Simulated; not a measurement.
# Be3V: one candidate structure, part 3 of 4

Aim: relax Be3V from this start, Ni3Sn (D0_19) type (P6_3/mmc, No. 194), and see where it ends.

DFT PBE, scalar-relativistic, plane waves, PAW. The steps go on from the part before.

### Step 4. Coarse relaxation

Contents of input.yaml:

```yaml
crystal:
  lattice:
    - [4.8699730366, 0.0, 0.0]
    - [-2.4349865183, 4.2175203654, 0.0]
    - [0.0, 0.0, 3.6351181969]
  atoms:
    - { symbol: Be, position: [0.8459204686, 0.6918409372, 0.25] }
    - { symbol: Be, position: [0.1540795314, 0.8459204686, 0.75] }
    - { symbol: Be, position: [0.3081590628, 0.1540795314, 0.25] }
    - { symbol: Be, position: [0.1540795314, 0.3081590628, 0.75] }
    - { symbol: Be, position: [0.8459204686, 0.1540795314, 0.25] }
    - { symbol: Be, position: [0.6918409372, 0.8459204686, 0.75] }
    - { symbol: V, position: [0.3333333333, 0.6666666667, 0.25] }
    - { symbol: V, position: [0.6666666667, 0.3333333333, 0.75] }
basis:
  ecutwfc: 420
kpoints:
  mp_grid: { grid: [6, 6, 6] }
hamiltonian:
  xc: pbe
scf:
  occupations: { method: gaussian, width: 0.1 }
  lower_state_search: "off"
output:
  forces: true
  stress: true
  eigenvalues: true
relax:
  adjacent_minimum: "off"
  f_tol: 0.04
  max_steps: 70
  cell: { stress_tol: 0.4 }
```

Launch:

```sh
$ dft run input.yaml --threads 1 --pin off --max-ram 2560MiB --backend cpu --events-out ev --progress --plain --runs-dir out
```

The log of the run:

```text
Warning: RAYON_NUM_THREADS=1 ignored (pool sized by the plan → 1); use --threads N
Engine: dft, x86_64-unknown-linux-gnu
Pseudopotentials: kind: paw
Pseudopotential: Be, paw, valence charge 2, recommended cutoff 420 eV (normal), Be.paw
Pseudopotential: V, paw, valence charge 13, recommended cutoff 420 eV (normal), V.paw
Functional definition: PBE
  parameter kappa = 0.804
  parameter beta = 0.06672455060314922
  exchange = pbe_x(kappa = kappa, mu = beta*pi^2/3)
  correlation = pbe_c(beta = beta)
Crystal: 8 atoms, lattice volume = 74.662 Å³
Basis set: ecut = 420 eV, 1483 PW (Γ), exchange–correlation on 72×72×50 points (8 copies of the dense FFT grid, shifted against one another)
Bands: 27, of which v1, the nominal top of the filled ones, is band 19 counted from 1 (18 counted from 0)
Symmetry: 24 space group operations
Space group: P63/mmc (ITA 194), of the structure as read, at distance tolerance 4.2e-5 Å
k-points: 28 of 216
Non-local potential: Be, projectors of the file, l = 0: 2, l = 1: 2, l = 2: 1
Non-local potential: V, projectors of the file, l = 0: 3, l = 1: 2, l = 2: 3, l = 3: 1
PAW form: soft (Blöchl's): semilocal exchange-correlation on the pseudo side does not see the compensation charge
PAW one-centre angular grid: Be, 110 points (default); XC on 64 Gauss nodes
PAW one-centre angular grid: V, 590 points (default); XC on 64 Gauss nodes
Initial density: superposition of atomic densities (neutral atoms: chi_scale 0, normalization atom), corrected by the library's trained network
Initial wavefunctions: pseudopotential atomic-orbital guess
Functional: x = pbe(κ = 0.804, μ = 0.2195149727645171), c = pbe(β = 0.06672455060314922)
SCF iter   1: F=—  HF=-6382.141122 eV  |F-HF|=—  |Δ(HF+E_count)|=         —  Δρ=3.33e-3  dr2=8.17e-3  ethr=1.77e-3  ⟨swp⟩=5.9  Hψ=3416  notcnv=0  defer=1
preconditioner: auto → Kerker (q_TF=auto, 2.438 Å⁻¹)  [metal: Δε(μ)=0.062 eV  Ē_g=5.335 eV  σ=0.100 eV  W_gap=0.34  n_scr=20 (ndim 8)  ℏωp=20.2 eV  f_vac=0.000  D(μ)=2.40/eV (n_scr^D=20)]
SCF iter   2: F=—  HF=-6382.140788 eV  |F-HF|=—  |Δ(HF+E_count)|=   3.34e-4  Δρ=1.63e-3  dr2=1.54e-3  ethr=2.15e-5  ⟨swp⟩=1.0  Hψ=980  notcnv=0  defer=1
SCF iter   3: F=—  HF=-6382.140720 eV  |F-HF|=—  |Δ(HF+E_count)|=   6.88e-5  Δρ=5.27e-4  dr2=2.36e-4  ethr=4.04e-6  ⟨swp⟩=1.1  Hψ=726  notcnv=0  defer=1
SCF iter   4: F=—  HF=-6382.140687 eV  |F-HF|=—  |Δ(HF+E_count)|=   3.25e-5  Δρ=7.30e-5  dr2=5.14e-6  ethr=6.21e-7  ⟨swp⟩=2.2  Hψ=941  notcnv=0  defer=1
SCF iter   5: F=—  HF=-6382.140631 eV  |F-HF|=—  |Δ(HF+E_count)|=   5.59e-5  Δρ=1.21e-5  dr2=8.27e-8  ethr=1.35e-8  ⟨swp⟩=2.1  Hψ=965  notcnv=0  defer=1
SCF iter   6: F=-6382.140631 eV  HF=-6382.140631 eV  |F-HF|=5.76e-9  |Δ(HF+E_count)|=   5.68e-9  Δρ=3.86e-6  dr2=9.57e-9  ethr=2.18e-10  ⟨swp⟩=5.5  Hψ=3037  notcnv=0
SCF 1 converged in 6 iterations: F = -6382.140631 eV  dr2 = 9.57e-9
relax step   1: F+E_penalty+E_count = -6382.14063107 eV  Δ(F+E_penalty+E_count) = +0.000e0 eV  max|allowed force component| = 3.197e-2 eV/Å  Δτ_max = 0.0000 Å  P = +0.070 GPa  Ω = 74.662 Å³  (6 SCF iters, dr2 threshold 1.00e-7 eV, accepted)
Initial density: handed on by an earlier stage of this run
Initial wavefunctions: pseudopotential atomic-orbital guess (no wavefunctions were taken with the density)
iter 1 solved again at ethr=5.41e-7 eV; its pass at ethr=3.10e-3 eV (dr2=2.06e-4 eV) is discarded
SCF iter   1: F=—  HF=-6382.140682 eV  |F-HF|=—  |Δ(HF+E_count)|=         —  Δρ=3.95e-6  dr2=1.03e-8  ethr=5.41e-7  ⟨swp⟩=2.5  Hψ=4829  notcnv=0
eigensolver tolerance schedule: the retry pair's looser diagonalisation over-reported the residual by 19929.63 of it (diagonalisation noise at an unbounded share of the residual, at the tolerance the schedule requests for it); recorded, not acted on — ethr = c·dr2/N_el stays at c = 1.0e-1
preconditioner: auto → Kerker (q_TF=auto, 2.438 Å⁻¹)  [metal: Δε(μ)=0.058 eV  Ē_g=5.344 eV  σ=0.100 eV  W_gap=0.32  n_scr=20 (ndim 8)  ℏωp=20.2 eV  f_vac=0.000  D(μ)=2.38/eV (n_scr^D=20)]
SCF iter   2: F=—  HF=-6382.140631 eV  |F-HF|=—  |Δ(HF+E_count)|=   5.06e-5  Δρ=1.99e-6  dr2=2.40e-9  ethr=2.72e-11  ⟨swp⟩=2.2  Hψ=1254  notcnv=0
iter 3 did not close the SCF: its close was put off for the readings that it lacked (scf_convergence_deferred on its scf_iter line)
SCF iter   3: F=-6382.140631 eV  HF=-6382.140631 eV  |F-HF|=7.55e-11  |Δ(HF+E_count)|=  1.27e-10  Δρ=4.61e-7  dr2=1.73e-10  ethr=6.31e-12  ⟨swp⟩=2.0  Hψ=930  notcnv=0
iter 4 did not close the SCF: its close was put off for the readings that it lacked (scf_convergence_deferred on its scf_iter line)
SCF iter   4: F=-6382.140631 eV  HF=-6382.140631 eV  |F-HF|=3.64e-12  |Δ(HF+E_count)|=  2.82e-11  Δρ=7.98e-8  dr2=7.22e-12  ethr=1.00e-12  ⟨swp⟩=2.0  Hψ=946  notcnv=0
iter 5 did not close the SCF: its close was put off for the readings that it lacked (scf_convergence_deferred on its scf_iter line)
SCF iter   5: F=-6382.140631 eV  HF=-6382.140631 eV  |F-HF|=1.82e-12  |Δ(HF+E_count)|=  1.82e-12  Δρ=2.61e-8  dr2=4.20e-13  ethr=1.00e-12  ⟨swp⟩=1.0  Hψ=756  notcnv=0
iter 6 did not close the SCF: its close was put off for the readings that it lacked (scf_convergence_deferred on its scf_iter line)
SCF iter   6: F=-6382.140631 eV  HF=-6382.140631 eV  |F-HF|=1.82e-12  |Δ(HF+E_count)|=    0.00e0  Δρ=8.63e-9  dr2=5.01e-14  ethr=1.00e-12  ⟨swp⟩=1.0  Hψ=756  notcnv=0
SCF iter   7: F=-6382.140631 eV  HF=-6382.140631 eV  |F-HF|=1.82e-12  |Δ(HF+E_count)|=    0.00e0  Δρ=1.66e-9  dr2=1.89e-15  ethr=1.00e-12  ⟨swp⟩=1.0  Hψ=1624  notcnv=0
SCF 2 converged in 7 iterations: F = -6382.140631 eV  dr2 = 1.89e-15
relax step   2: F+E_penalty+E_count = -6382.14063108 eV  Δ(F+E_penalty+E_count) = -4.611e-9 eV  max|allowed force component| = 3.196e-2 eV/Å  Δτ_max = 0.0000 Å  P = +0.071 GPa  Ω = 74.662 Å³  stress off target by 2.60e-1 GPa  SCF on the basis re-selected at this cell (its energy is not comparable with the rows above)  (7 SCF iters)
basis re-selected at this cell: Δ(F+E_penalty+E_count) = -4.611e-9 eV, ΔP = +0.000 GPa vs the last step (what re-selecting the basis moved, of the pressure what is left beyond the Pulay correction that the steps carried, after the strain that the cell walked since its last selection, with what the two solves' SCF thresholds leave and, on support functions, any second-order correction that the steps lacked; it is no measure of the basis error at this ecutwfc). This SCF's stress stands 2.60e-1 GPa from its target on what of the cell is left free (relax.cell.stress_tol is 4.00e-1 GPa) and its largest allowed force component is 3.20e-2 eV/Å (relax.f_tol is 4.00e-2 eV/Å): within both
SCF converged after 7 iterations
Free energy (F): -6382.140631 eV
Harris-Foulkes:  -6382.140631 eV  (|F-HF|=1.82e-12)
Internal energy: -6382.128734 eV  (E = F + TS)
E sigma→0 (E₀):  -6382.134683 eV
Entropy (-TS):   -0.011897 eV (-1.487 meV/atom)
Fermi energy:    10.650876 eV
--- Per-component energies (eV) ---
  E_band       = -375.510383
  E_kinetic    = 797.536517
  E_local      = -2731.514049  (includes V_loc(G=0)·N_el)
  E_nonlocal   = -63.091217
  E_hartree    = 1241.105600
  E_xc         = -379.831370
  E_vxc        = -455.877844  (∫ρ·V_xc dr)
  E_paw        = -2583.504771  (= ΣΔE_a)
  E_vpaw       = -404.775508  (= ΣTr[D̂ρ^β])
  E_aug_tail   = 0.000519  (compensation charges beyond the density's cutoff)
  E_ewald      = -2662.829963
  E_smearing   = -0.011897  (= −TS)
  E_closure    = -0.000000  (closes the sum)
  Σ components = -6382.140631   (vs F -6382.140631, Δ=0.00e0)
--- Forces (eV/Å), atoms counted from 1 ---
  atom   1  Be     0.00000000    -0.03195733    -0.00000000
  atom   2  Be     0.02767586    -0.01597867     0.00000000
  atom   3  Be     0.02767586     0.01597867     0.00000000
  atom   4  Be     0.00000000     0.03195733     0.00000000
  atom   5  Be    -0.02767586     0.01597867    -0.00000000
  atom   6  Be    -0.02767586    -0.01597867    -0.00000000
  atom   7  V     -0.00000000     0.00000000    -0.00000000
  atom   8  V     -0.00000000    -0.00000000     0.00000000
  max |Σ_I F_I| component: 1.04e-17 eV/Å
--- Stress (GPa, compression-positive) ---
       -0.024050       0.000000      -0.000000
        0.000000      -0.024050       0.000000
        0.000000       0.000000       0.259984
  P = ⅓ Tr σ = 0.0706 GPa (0.706 kbar)
--- Band table (eV; the first three rows and the last of 28) ---
  k-point 0: bands = ["-53.3145", "-53.3033", "-27.2952", "-27.2561", "-27.1469", "-27.1469", "-27.0971", "-27.0971", "1.2280", "6.2900", "7.1554", "7.1554", "7.3185", "7.9308", "7.9308", "8.5836", "10.0108", "10.0108", "10.5505", "10.5505", "11.4122", "11.4122", "11.6596", "11.9362", "13.3969", "13.3969", "16.1599"]
  k-point 1: bands = ["-53.3134", "-53.3038", "-27.2985", "-27.2646", "-27.1431", "-27.1431", "-27.1000", "-27.1000", "1.4879", "6.6286", "6.8224", "7.2932", "7.2932", "7.9705", "7.9705", "8.1753", "9.7177", "9.7177", "10.1988", "10.1988", "11.5099", "11.5099", "11.7104", "12.6857", "13.3291", "13.3291", "16.3542"]
  k-point 2: bands = ["-53.3108", "-53.3052", "-27.3031", "-27.2836", "-27.1332", "-27.1332", "-27.1083", "-27.1083", "2.2511", "5.0946", "7.5774", "7.6970", "7.6970", "8.1126", "8.1126", "8.7359", "9.1268", "9.1268", "9.3764", "9.3764", "11.7255", "11.8983", "11.8983", "12.2489", "13.0214", "13.0214", "16.0954"]
  k-point 27: bands = ["-53.3078", "-53.3078", "-27.3040", "-27.3040", "-27.1198", "-27.1198", "-27.1150", "-27.1150", "4.6388", "4.6388", "5.6868", "5.6868", "6.5869", "6.5869", "8.9474", "8.9474", "9.0484", "9.0484", "11.1917", "11.1917", "11.6659", "11.6659", "11.7391", "11.7391", "14.0823", "14.0823", "15.7798"]
--- Relaxed structure (1 steps of the walk, 1 accepted, 1 SCFs on fresh bases) ---
  F+E_penalty+E_count = -6382.14063108 eV   max|allowed force component| = 3.196e-2 eV/Å   (the final SCF, on the basis selected at the relaxed cell)
  cell:  # Å, volume = 74.6625 Å³
    - [4.869973036576419, 0.0, 0.0]
    - [-2.4349865182882096, 4.217520365420422, 0.0]
    - [0.0, 0.0, 3.6351181969]
  atoms:
    - { symbol: Be, position: [0.8459204686000001, 0.6918409372, 0.25] }
    - { symbol: Be, position: [0.15407953139999997, 0.8459204685999999, 0.75] }
    - { symbol: Be, position: [0.3081590628, 0.1540795314, 0.25] }
    - { symbol: Be, position: [0.1540795314, 0.3081590628, 0.75] }
    - { symbol: Be, position: [0.8459204686, 0.1540795314, 0.25] }
    - { symbol: Be, position: [0.6918409371999998, 0.8459204685999999, 0.75] }
    - { symbol: V, position: [0.33333333333333326, 0.6666666666666666, 0.25] }
    - { symbol: V, position: [0.6666666666666667, 0.33333333333333326, 0.75] }
```

Wall time 3.8 s (1 thread of Intel Xeon 6975P-C (Granite Rapids), shared host); peak memory 0.4 GiB.

Relaxation path:

| step | energy from step 1 (eV/cell) | largest force component (eV/Å) | pressure (GPa) | volume (Å³) |
| --- | --- | --- | --- | --- |
| 1 | 0.0000 | 0.0320 | 0.07 | 74.66 |
| 2 | 0.0000 | 0.0320 | 0.07 | 74.66 |

Step 1 is the start. Step 2 repeats the geometry before it on a plane-wave basis chosen anew for that cell, so its energy need not be comparable with the rows above.

|  | before | after | change |
| --- | --- | --- | --- |
| a (Å) | 4.870 | 4.870 | 0.0 % |
| b (Å) | 4.870 | 4.870 | 0.0 % |
| c (Å) | 3.635 | 3.635 | 0.0 % |
| volume (Å³/atom) | 9.33 | 9.33 | 0.0 % |
| shortest distance (Å) | 2.234 | 2.234 | 0.0 % |
| space group (0.01 Å) | P6_3/mmc | P6_3/mmc | same |

The run keeps the 24 symmetry operations of the start, so it could not have lowered the symmetry.

(Continued in part 4 of 4.)
